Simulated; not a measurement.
# Si2Br3: what a guessed cell relaxes into

Where does this trial cell of Si2Br3 go when cell and atoms are let free?

Computed with an electronic-structure code (DFT PBE+D3(BJ), scalar-relativistic, plane waves, PAW, unless a step's input says otherwise).

## Step 1: The structure to begin with

It takes space group P-3m1 (No. 164, trigonal). Conventional cell: a = 3.643 Å, b = 3.643 Å, c = 9.501 Å, α = 90.00°, β = 90.00°, γ = 120.00°. Si (site symmetry 3m) has 6 Br at 2.58 Å as nearest neighbours. Br (site symmetry 3m) is surrounded by 3 Si at 2.58 Å. Br (site symmetry -3m) has 6 Si at 2.58 Å as nearest neighbours.

As a file:

```cif
data_structure
_symmetry_space_group_name_H-M 'P 1'
_symmetry_Int_Tables_number 1
_cell_length_a 3.6427
_cell_length_b 3.6427
_cell_length_c 9.5015
_cell_angle_alpha 90.000
_cell_angle_beta 90.000
_cell_angle_gamma 120.000
_cell_volume 109.19
loop_
_atom_site_label
_atom_site_type_symbol
_atom_site_fract_x
_atom_site_fract_y
_atom_site_fract_z
_atom_site_occupancy
Si1 Si 0.33333 0.66667 0.84208 1
Si2 Si 0.66667 0.33333 0.15792 1
Br1 Br 0.66667 0.33333 0.68417 1
Br2 Br 0.00000 0.00000 0.00000 1
Br3 Br 0.33333 0.66667 0.31583 1
```

The cell is invented: close-packed anion layers stacked ABC|A, with sites between them filled layer by layer (P-3m1, No. 164). Lengths come from tabulated atomic sizes and are only a guess.

## Step 2: The guess as it stands, on a coarse mesh

input.yaml

```yaml
crystal:
  lattice:
    - [3.64273146, 0.0, 0.0]
    - [-1.82136573, 3.15469799, 0.0]
    - [0.0, 0.0, 9.50145905]
  atoms:
    - { symbol: Si, position: [0.33333333, 0.66666667, 0.84208408] }
    - { symbol: Si, position: [0.66666667, 0.33333333, 0.15791592] }
    - { symbol: Br, position: [0.66666667, 0.33333333, 0.68416816] }
    - { symbol: Br, position: [0.0, 0.0, 0.0] }
    - { symbol: Br, position: [0.33333333, 0.66666667, 0.31583184] }
basis:
  ecutwfc: 420
kpoints:
  mp_grid: { grid: [6, 6, 2] }
hamiltonian:
  xc: pbe
  dispersion: d3bj
scf:
  occupations: { method: gaussian, width: 0.1 }
  lower_state_search: "off"
output:
  forces: true
  stress: true
  eigenvalues: true
```

The run is started by

```bash
$ dft run input.yaml --threads 1 --pin off --max-ram 2048MiB --backend cpu --events-out ev --progress --plain --runs-dir out
```

The log of the run (excerpt; [...] marks lines left out):

```text
[...]
SCF converged after 6 iterations
Free energy (F): -9620.137360 eV
[...]
E sigma→0 (E₀):  -9620.134192 eV
Entropy (-TS):   -0.006338 eV (-1.268 meV/atom)
Fermi energy:    8.868387 eV
[...]
--- Forces (eV/Å), atoms counted from 1 ---
  atom   1  Si    -0.00000000     0.00000000    -0.66674148
  atom   2  Si     0.00000000    -0.00000000     0.66674148
  atom   3  Br     0.00000000    -0.00000000    -1.05803207
  atom   4  Br     0.00000000    -0.00000000     0.00000000
  atom   5  Br     0.00000000     0.00000000     1.05803207
[...]
--- Stress (GPa, compression-positive) ---
       17.552035      -0.000000       0.000000
       -0.000000      17.552035       0.000000
        0.000000       0.000000      11.309778
  P = ⅓ Tr σ = 15.4713 GPa (154.713 kbar)
--- Band table (eV; the first three rows and the last of 14) ---
  k-point 0: bands = ["-11.2259", "-9.4855", "-9.3332", "-2.2025", "0.2488", "2.6181", "2.6181", "3.5698", "4.1850", "4.1850", "4.2657", "4.2657", "5.0764", "7.4644", "7.7449", "8.6074", "8.6074", "10.2537", "10.6227", "10.6227"]
[...]
```

Run time: 2 s. Hardware: 1 thread of Arm Neoverse V2, shared host; peak memory 0.33 GiB.

Read-out: pressure 15.5 GPa, largest force 1.06 eV/Å, gap on this mesh none (metal). A guess like this is first relaxed loosely on the coarse mesh.

## Step 3: Coarse relaxation

Edit input.yaml of step 2 so:

```diff
@@ -25 +25,6 @@
   eigenvalues: true
+relax:
+  adjacent_minimum: "off"
+  f_tol: 0.04
+  max_steps: 70
+  cell: { stress_tol: 0.4 }
```

The run is started by

```bash
$ dft run input.yaml --threads 1 --pin off --max-ram 2048MiB --backend cpu --events-out ev --progress --plain --runs-dir out
```

The log of the run:

```text
Warning: RAYON_NUM_THREADS=1 ignored (pool sized by the plan → 1); use --threads N
Engine: dft, aarch64-unknown-linux-gnu
Pseudopotentials: kind: paw
Pseudopotential: Si, paw, valence charge 4, recommended cutoff 420 eV (normal), Si.paw
Pseudopotential: Br, paw, valence charge 7, recommended cutoff 420 eV (normal), Br.paw
Functional definition: PBE
  parameter kappa = 0.804
  parameter beta = 0.06672455060314922
  exchange = pbe_x(kappa = kappa, mu = beta*pi^2/3)
  correlation = pbe_c(beta = beta)
Crystal: 5 atoms, lattice volume = 109.188 Å³
Basis set: ecut = 420 eV, 2071 PW (Γ), exchange–correlation on 50×50×128 points (8 copies of the dense FFT grid, shifted against one another)
Bands: 20, of which v1, the nominal top of the filled ones, is band 15 counted from 1 (14 counted from 0)
Symmetry: 12 space group operations
Space group: P-3m1 (ITA 164), of the structure as read, at distance tolerance 4.8e-5 Å
k-points: 14 of 72
Non-local potential: Si, projectors of the file, l = 0: 2, l = 1: 2, l = 2: 2
Non-local potential: Br, projectors of the file, l = 0: 2, l = 1: 2, l = 2: 2
PAW form: soft (Blöchl's): semilocal exchange-correlation on the pseudo side does not see the compensation charge
PAW one-centre angular grid: Si, 110 points (default); XC on 64 Gauss nodes
PAW one-centre angular grid: Br, 110 points (default); XC on 64 Gauss nodes
Initial density: superposition of atomic densities (neutral atoms: chi_scale 0, normalization atom), corrected by the library's trained network
Initial wavefunctions: pseudopotential atomic-orbital guess
Functional: x = pbe(κ = 0.804, μ = 0.2195149727645171), c = pbe(β = 0.06672455060314922)
SCF iter   1: F=—  HF=-9620.163154 eV  |F-HF|=—  |Δ(HF+E_count)|=         —  Δρ=5.00e-3  dr2=1.97e-1  ethr=1.77e-3  ⟨swp⟩=7.5  Hψ=1689  notcnv=0
preconditioner: auto → LDOS  [insulator: Δε(μ)=0.178 eV  Ē_g=9.985 eV  σ=0.100 eV  W_gap=0.79  n_scr=24 (ndim 8)  ℏωp=18.8 eV  f_vac=0.015  D(μ)=1.07/eV (n_scr^D=4)  ε∞_Penn≈4.5  β→1.0]
SCF iter   2: F=—  HF=-9620.176916 eV  |F-HF|=—  |Δ(HF+E_count)|=   1.38e-2  Δρ=6.11e-3  dr2=2.84e-1  ethr=6.80e-4  ⟨swp⟩=3.1  Hψ=598  notcnv=0  defer=6
SCF iter   3: F=—  HF=-9620.137390 eV  |F-HF|=—  |Δ(HF+E_count)|=   3.95e-2  Δρ=9.68e-4  dr2=3.56e-3  ethr=6.80e-4  ⟨swp⟩=2.3  Hψ=434  notcnv=0  defer=6
SCF iter   4: F=—  HF=-9620.137297 eV  |F-HF|=—  |Δ(HF+E_count)|=   9.32e-5  Δρ=1.64e-4  dr2=3.25e-5  ethr=1.23e-5  ⟨swp⟩=2.1  Hψ=501  notcnv=0  defer=4
SCF iter   5: F=—  HF=-9620.137360 eV  |F-HF|=—  |Δ(HF+E_count)|=   6.33e-5  Δρ=3.88e-5  dr2=3.30e-6  ethr=1.12e-7  ⟨swp⟩=2.3  Hψ=508  notcnv=0  defer=4
SCF iter   6: F=-9620.137360 eV  HF=-9620.137360 eV  |F-HF|=2.00e-8  |Δ(HF+E_count)|=   2.17e-7  Δρ=6.50e-6  dr2=7.46e-8  ethr=3.45e-10  ⟨swp⟩=7.9  Hψ=1860  notcnv=0
SCF 1 converged in 6 iterations: F = -9620.137360 eV  dr2 = 7.46e-8
relax step   1: F+E_penalty+E_count = -9620.13736043 eV  Δ(F+E_penalty+E_count) = +0.000e0 eV  max|allowed force component| = 1.058e0 eV/Å  Δτ_max = 0.0000 Å  P = +15.471 GPa  Ω = 109.188 Å³  (6 SCF iters, dr2 threshold 1.00e-7 eV, accepted)
Crystal: 5 atoms, lattice volume = 122.371 Å³
Basis set: ecut = 420 eV, 2397 PW (Γ), exchange–correlation on 50×50×128 points (8 copies of the dense FFT grid, shifted against one another)
Initial density: handed on by an earlier stage of this run
Initial wavefunctions: those handed on with the density
iter 1 solved again at ethr=1.64e-3 eV; its pass at ethr=3.10e-3 eV (dr2=4.76e-1 eV) is discarded
SCF iter   1: F=—  HF=-9621.309078 eV  |F-HF|=—  |Δ(HF+E_count)|=         —  Δρ=8.73e-3  dr2=4.76e-1  ethr=1.64e-3  ⟨swp⟩=1.0  Hψ=1994  notcnv=0
preconditioner: auto → LDOS  [insulator: Δε(μ)=0.228 eV  Ē_g=8.967 eV  σ=0.100 eV  W_gap=0.66  n_scr=24 (ndim 8)  ℏωp=17.4 eV  f_vac=0.017  D(μ)=2.13/eV (n_scr^D=4)  ε∞_Penn≈4.7  β→1.0]
SCF iter   2: F=—  HF=-9621.239187 eV  |F-HF|=—  |Δ(HF+E_count)|=   6.99e-2  Δρ=4.96e-3  dr2=6.83e-2  ethr=1.64e-3  ⟨swp⟩=3.4  Hψ=513  notcnv=0
SCF iter   3: F=—  HF=-9621.228651 eV  |F-HF|=—  |Δ(HF+E_count)|=   1.05e-2  Δρ=1.22e-3  dr2=8.35e-3  ethr=2.36e-4  ⟨swp⟩=2.5  Hψ=589  notcnv=0  defer=1
SCF iter   4: F=—  HF=-9621.227731 eV  |F-HF|=—  |Δ(HF+E_count)|=   9.20e-4  Δρ=3.48e-4  dr2=2.52e-4  ethr=2.88e-5  ⟨swp⟩=2.6  Hψ=400  notcnv=0  defer=1
SCF iter   5: F=—  HF=-9621.227681 eV  |F-HF|=—  |Δ(HF+E_count)|=   4.98e-5  Δρ=8.42e-5  dr2=1.36e-5  ethr=8.71e-7  ⟨swp⟩=2.0  Hψ=460  notcnv=0  defer=1
SCF iter   6: F=-9621.227685 eV  HF=-9621.227685 eV  |F-HF|=2.30e-7  |Δ(HF+E_count)|=   4.05e-6  Δρ=1.83e-5  dr2=4.81e-7  ethr=1.72e-9  ⟨swp⟩=7.2  Hψ=1784  notcnv=0
SCF 2 converged in 6 iterations: F = -9621.227685 eV  dr2 = 4.81e-7
relax step   2: F+E_penalty+E_count = -9621.22768545 eV  Δ(F+E_penalty+E_count) = -1.090e0 eV  max|allowed force component| = 6.615e-1 eV/Å  Δτ_max = 0.0708 Å  P = +6.015 GPa  Ω = 122.371 Å³  energy of the carried Pulay correction = -1.272e-3 eV  (6 SCF iters, dr2 threshold 5.00e-7 eV, accepted)
Crystal: 5 atoms, lattice volume = 134.114 Å³
Basis set: ecut = 420 eV, 2625 PW (Γ), exchange–correlation on 50×50×128 points (8 copies of the dense FFT grid, shifted against one another)
iter 1 solved again at ethr=5.16e-4 eV; its pass at ethr=3.10e-3 eV (dr2=1.50e-1 eV) is discarded
SCF iter   1: F=—  HF=-9621.669945 eV  |F-HF|=—  |Δ(HF+E_count)|=         —  Δρ=5.22e-3  dr2=1.51e-1  ethr=5.16e-4  ⟨swp⟩=1.0  Hψ=1911  notcnv=0
preconditioner: auto → LDOS  [insulator: Δε(μ)=0.252 eV  Ē_g=6.951 eV  σ=0.100 eV  W_gap=0.60  n_scr=24 (ndim 8)  ℏωp=15.4 eV  f_vac=0.027  D(μ)=1.68/eV (n_scr^D=4)  ε∞_Penn≈5.9  β→1.0]
SCF iter   2: F=—  HF=-9621.658899 eV  |F-HF|=—  |Δ(HF+E_count)|=   1.10e-2  Δρ=4.72e-3  dr2=1.05e-1  ethr=5.16e-4  ⟨swp⟩=2.7  Hψ=525  notcnv=0
SCF iter   3: F=—  HF=-9621.638585 eV  |F-HF|=—  |Δ(HF+E_count)|=   2.03e-2  Δρ=9.28e-4  dr2=4.60e-3  ethr=3.62e-4  ⟨swp⟩=2.4  Hψ=513  notcnv=0
SCF iter   4: F=—  HF=-9621.638072 eV  |F-HF|=—  |Δ(HF+E_count)|=   5.13e-4  Δρ=4.26e-4  dr2=4.96e-4  ethr=1.59e-5  ⟨swp⟩=2.1  Hψ=467  notcnv=0
SCF iter   5: F=—  HF=-9621.637975 eV  |F-HF|=—  |Δ(HF+E_count)|=   9.77e-5  Δρ=9.38e-5  dr2=9.91e-6  ethr=1.71e-6  ⟨swp⟩=2.1  Hψ=419  notcnv=0
SCF iter   6: F=—  HF=-9621.637986 eV  |F-HF|=—  |Δ(HF+E_count)|=   1.13e-5  Δρ=2.56e-5  dr2=8.36e-7  ethr=3.42e-8  ⟨swp⟩=2.1  Hψ=452  notcnv=0
SCF iter   7: F=-9621.637987 eV  HF=-9621.637987 eV  |F-HF|=5.67e-8  |Δ(HF+E_count)|=   7.98e-7  Δρ=5.41e-6  dr2=2.45e-8  ethr=1.72e-9  ⟨swp⟩=8.2  Hψ=1422  notcnv=0
SCF 3 converged in 7 iterations: F = -9621.637987 eV  dr2 = 2.45e-8
relax step   3: F+E_penalty+E_count = -9621.63798679 eV  Δ(F+E_penalty+E_count) = -4.103e-1 eV  max|allowed force component| = 3.230e-1 eV/Å  Δτ_max = 0.0719 Å  P = +1.796 GPa  Ω = 134.114 Å³  energy of the carried Pulay correction = -2.290e-3 eV  (7 SCF iters, dr2 threshold 5.00e-7 eV, accepted)
[... from here on, the SCF cycles and remarks between the steps are left out ...]
relax step   4: F+E_penalty+E_count = -9621.75357965 eV  Δ(F+E_penalty+E_count) = -1.156e-1 eV  max|allowed force component| = 1.230e-1 eV/Å  Δτ_max = 0.0665 Å  P = +1.043 GPa  Ω = 139.377 Å³  energy of the carried Pulay correction = -2.715e-3 eV  (6 SCF iters, dr2 threshold 5.00e-7 eV, accepted)
relax step   5: F+E_penalty+E_count = -9621.83172167 eV  Δ(F+E_penalty+E_count) = -7.814e-2 eV  max|allowed force component| = 1.715e-1 eV/Å  Δτ_max = 0.1192 Å  P = -1.146 GPa  Ω = 143.173 Å³  energy of the carried Pulay correction = -3.011e-3 eV  (7 SCF iters, dr2 threshold 5.00e-7 eV, accepted)
relax step   6: F+E_penalty+E_count = -9621.82419920 eV  Δ(F+E_penalty+E_count) = +7.522e-3 eV  max|allowed force component| = 1.230e-1 eV/Å  Δτ_max = 0.0291 Å  P = +1.857 GPa  Ω = 138.759 Å³  energy of the carried Pulay correction = -2.666e-3 eV  (6 SCF iters, dr2 threshold 5.00e-7 eV, rejected (line search))
relax step   7: F+E_penalty+E_count = -9621.84514562 eV  Δ(F+E_penalty+E_count) = -1.342e-2 eV  max|allowed force component| = 4.272e-2 eV/Å  Δτ_max = 0.0276 Å  P = +0.285 GPa  Ω = 141.873 Å³  energy of the carried Pulay correction = -2.911e-3 eV  (7 SCF iters, accepted)
relax step   8: F+E_penalty+E_count = -9621.84643806 eV  Δ(F+E_penalty+E_count) = -1.292e-3 eV  max|allowed force component| = 8.450e-3 eV/Å  Δτ_max = 0.0221 Å  P = +0.151 GPa  Ω = 141.597 Å³  energy of the carried Pulay correction = -2.889e-3 eV  (5 SCF iters, dr2 threshold 1.14e-7 eV, accepted)
relax step   9: F+E_penalty+E_count = -9621.86681121 eV  Δ(F+E_penalty+E_count) = -2.037e-2 eV  max|allowed force component| = 8.550e-3 eV/Å  Δτ_max = 0.0000 Å  P = +0.369 GPa  Ω = 141.597 Å³  stress off target by 4.49e-1 GPa  SCF on the basis re-selected at this cell (its energy is not comparable with the rows above)  (5 SCF iters)
relax step  10: F+E_penalty+E_count = -9621.86895188 eV  Δ(F+E_penalty+E_count) = -2.141e-3 eV  max|allowed force component| = 7.202e-3 eV/Å  Δτ_max = 0.0255 Å  P = +0.083 GPa  Ω = 142.702 Å³  energy of the carried Pulay correction = -7.617e-5 eV  (5 SCF iters, dr2 threshold 5.00e-7 eV, accepted)
iter 1 solved again at ethr=1.56e-7 eV; its pass at ethr=3.10e-3 eV (dr2=4.52e-5 eV) is discarded
SCF iter   1: F=—  HF=-9621.869021 eV  |F-HF|=—  |Δ(HF+E_count)|=         —  Δρ=8.44e-6  dr2=1.03e-7  ethr=1.56e-7  ⟨swp⟩=3.9  Hψ=2643  notcnv=0
preconditioner: auto → LDOS  [insulator: Δε(μ)=0.108 eV  Ē_g=8.628 eV  σ=0.100 eV  W_gap=0.54  n_scr=24 (ndim 8)  ℏωp=16.6 eV  f_vac=0.020  D(μ)=2.41/eV (n_scr^D=10)  ε∞_Penn≈4.7  β→1.0]
SCF iter   2: F=—  HF=-9621.869018 eV  |F-HF|=—  |Δ(HF+E_count)|=   2.97e-6  Δρ=4.45e-6  dr2=6.13e-8  ethr=3.55e-10  ⟨swp⟩=2.7  Hψ=515  notcnv=0
SCF iter   3: F=—  HF=-9621.869018 eV  |F-HF|=—  |Δ(HF+E_count)|=   1.11e-8  Δρ=1.47e-6  dr2=5.44e-9  ethr=2.11e-10  ⟨swp⟩=2.2  Hψ=423  notcnv=0
SCF iter   4: F=-9621.869018 eV  HF=-9621.869018 eV  |F-HF|=1.33e-9  |Δ(HF+E_count)|=   2.59e-9  Δρ=7.36e-7  dr2=1.94e-9  ethr=1.10e-11  ⟨swp⟩=6.4  Hψ=1239  notcnv=0
WARN: dispersion: an atom stands within reach of a switch of its C6 between two reference coordination numbers of its element: through that C6 alone, e_disp changes by 0.025 eV or more while the distances to its neighbours run over a stretch of 0.05 Å that contains this geometry (sites counted from 0 in the run's list of atoms or, in a supercell that it derives, in that cell's: here a list of 5) — site 0 (Si): coordination number 3.221 (about 2.84 to 3.60 with every neighbour 0.05 Å farther or nearer), switch near 3.404 between the references 2.941 (weight 0.79) and 3.868 (weight 0.20), e_disp changing by some 0.06 eV; site 1 (Si): coordination number 3.221 (about 2.84 to 3.60 with every neighbour 0.05 Å farther or nearer), switch near 3.404 between the references 2.941 (weight 0.79) and 3.868 (weight 0.20), e_disp changing by some 0.06 eV; some 0.12 eV in sum. This is how the published method behaves, and the energy and the forces stay consistent. Where you compare this geometry's total energy with another's, compare their components.e_disp too, and, where the geometries are yours to choose, keep both on one side of the switch, which a site's coordination number tells: a relaxation that ends in reach of it can search the other side under relax.adjacent_minimum: search, except where no move that the cell, the constraints and the symmetry allow carries the atom there
SCF 11 converged in 4 iterations: F = -9621.869018 eV  dr2 = 1.94e-9
relax step  11: F+E_penalty+E_count = -9621.86901758 eV  Δ(F+E_penalty+E_count) = -6.570e-5 eV  max|allowed force component| = 7.253e-3 eV/Å  Δτ_max = 0.0000 Å  P = +0.082 GPa  Ω = 142.702 Å³  stress off target by 1.06e-1 GPa  SCF on the basis re-selected at this cell (its energy is not comparable with the rows above)  (4 SCF iters)
basis re-selected at this cell: Δ(F+E_penalty+E_count) = -6.570e-5 eV, ΔP = -0.001 GPa vs the last step (what re-selecting the basis moved, of the pressure what is left beyond the Pulay correction that the steps carried, after the strain that the cell walked since its last selection, with what the two solves' SCF thresholds leave and, on support functions, any second-order correction that the steps lacked; it is no measure of the basis error at this ecutwfc). This SCF's stress stands 1.06e-1 GPa from its target on what of the cell is left free (relax.cell.stress_tol is 4.00e-1 GPa) and its largest allowed force component is 7.25e-3 eV/Å (relax.f_tol is 4.00e-2 eV/Å): within both
SCF converged after 4 iterations
Free energy (F): -9621.869018 eV
Harris-Foulkes:  -9621.869018 eV  (|F-HF|=1.33e-9)
Internal energy: -9621.856991 eV  (E = F + TS)
E sigma→0 (E₀):  -9621.863005 eV
Entropy (-TS):   -0.012026 eV (-2.405 meV/atom)
Fermi energy:    5.318934 eV
--- Per-component energies (eV) ---
  E_band       = -59.861701
  E_kinetic    = 465.736095
  E_local      = -742.509245  (includes V_loc(G=0)·N_el)
  E_nonlocal   = 264.792647
  E_hartree    = 192.591169
  E_xc         = -897.416909
  E_vxc        = -395.422473  (∫ρ·V_xc dr)
  E_paw        = -7763.232138  (= ΣΔE_a)
  E_vpaw       = -37.641380  (= ΣTr[D̂ρ^β])
  E_aug_tail   = 0.000018  (compensation charges beyond the density's cutoff)
  E_ewald      = -1140.477503
  E_disp       = -1.341125  (pairwise vdW)
  E_smearing   = -0.012026  (= −TS)
  E_closure    = -0.000000  (closes the sum)
  Σ components = -9621.869018   (vs F -9621.869018, Δ=0.00e0)
--- Forces (eV/Å), atoms counted from 1 ---
  atom   1  Si     0.00000000    -0.00000000    -0.00725302
  atom   2  Si    -0.00000000     0.00000000     0.00725302
  atom   3  Br     0.00000000     0.00000000     0.00025838
  atom   4  Br    -0.00000000     0.00000000     0.00000000
  atom   5  Br     0.00000000    -0.00000000    -0.00025838
  max |Σ_I F_I| component: 9.25e-17 eV/Å
--- Stress (GPa, compression-positive) ---
        0.105780       0.000000      -0.000000
        0.000000       0.105780      -0.000000
        0.000000      -0.000000       0.035038
  P = ⅓ Tr σ = 0.0822 GPa (0.822 kbar)
--- Band table (eV; the first three rows and the last of 14) ---
  k-point 0: bands = ["-11.7390", "-11.2948", "-11.1718", "-3.0541", "-2.2161", "0.8188", "0.8188", "0.9449", "0.9449", "0.9927", "0.9927", "1.3985", "1.6969", "2.6968", "4.3311", "5.4806", "5.4806", "5.9032", "6.4497", "6.4497"]
  k-point 1: bands = ["-11.6777", "-11.4622", "-11.0631", "-3.1260", "-2.1184", "0.8350", "0.8350", "0.9569", "0.9569", "0.9630", "0.9630", "1.1150", "2.1037", "2.5769", "4.2441", "5.4425", "5.4425", "5.9978", "6.5227", "6.5227"]
  k-point 2: bands = ["-11.6451", "-11.2409", "-11.1445", "-3.0978", "-2.5392", "-0.0269", "0.3008", "0.3818", "0.7973", "0.8310", "1.1341", "1.6528", "2.3922", "2.5194", "4.8993", "5.5766", "5.7668", "6.0220", "6.7737", "6.9063"]
  k-point 13: bands = ["-11.2012", "-11.0847", "-11.0847", "-3.4753", "-3.4753", "-1.1531", "-0.4050", "-0.4050", "-0.2217", "0.6417", "0.6417", "0.9922", "2.9298", "2.9298", "6.4780", "6.4780", "6.5006", "7.4141", "7.4141", "7.6084"]
--- Relaxed structure (9 steps of the walk, 8 accepted, 2 SCFs on fresh bases) ---
  F+E_penalty+E_count = -9621.86901758 eV   max|allowed force component| = 7.253e-3 eV/Å   (the final SCF, on the basis selected at the relaxed cell)
  cell:  # Å, volume = 142.7015 Å³
    - [4.256721121247707, -8.063281954997675e-32, 5.867814322441486e-17]
    - [-2.1283605606238534, 3.686428627826294, -2.933907161220743e-17]
    - [1.530521754147178e-16, -3.3436366299894985e-32, 9.093847054631997]
  atoms:
    - { symbol: Si, position: [0.33333333333333326, 0.6666666666666666, 0.8092097705112886] }
    - { symbol: Si, position: [0.6666666666666666, 0.3333333333333333, 0.19079022948871147] }
    - { symbol: Br, position: [0.6666666666666666, 0.3333333333333333, 0.6685110548306931] }
    - { symbol: Br, position: [1.058726652222824e-33, -1.3227409502744836e-35, 1.1869459682199748e-66] }
    - { symbol: Br, position: [0.3333333333333333, 0.6666666666666666, 0.33148894516930694] }
```

Wall time 20 s (1 thread of Arm Neoverse V2, shared host); peak memory 0.37 GiB.

Relaxation path:

```csv
step,E - E(step 1) (eV/cell),largest force component (eV/Å),pressure (GPa),volume (Å³)
1,0.0000,1.0580,15.47,109.19
2,-1.0903,0.6615,6.02,122.37
3,-1.5006,0.3230,1.80,134.11
4,-1.6162,0.1230,1.04,139.38
5,-1.6944,0.1715,-1.15,143.17
6,-1.6868,0.1230,1.86,138.76
7,-1.7078,0.0427,0.29,141.87
8,-1.7091,0.0084,0.15,141.60
9,-1.7295,0.0086,0.37,141.60
10,-1.7316,0.0072,0.08,142.70
11,-1.7317,0.0073,0.08,142.70
```

Step 1 is the start. Steps 9, 11 each repeat the geometry before them on a plane-wave basis chosen anew, so the energy can jump there without any move. Step 6 was tried and not accepted.

|  | before | after | change |
| --- | --- | --- | --- |
| a (Å) | 3.643 | 4.257 | +16.9 % |
| b (Å) | 3.643 | 4.257 | +16.9 % |
| c (Å) | 9.501 | 9.094 | -4.3 % |
| volume (Å³/atom) | 21.84 | 28.54 | +30.7 % |
| shortest distance (Å) | 2.583 | 2.771 | +7.2 % |
| space group (0.01 Å) | P-3m1 | P-3m1 | same |

The run keeps the 12 symmetry operations of the start, so it could not have lowered the symmetry.

(Part 1 of 3 ends here.)
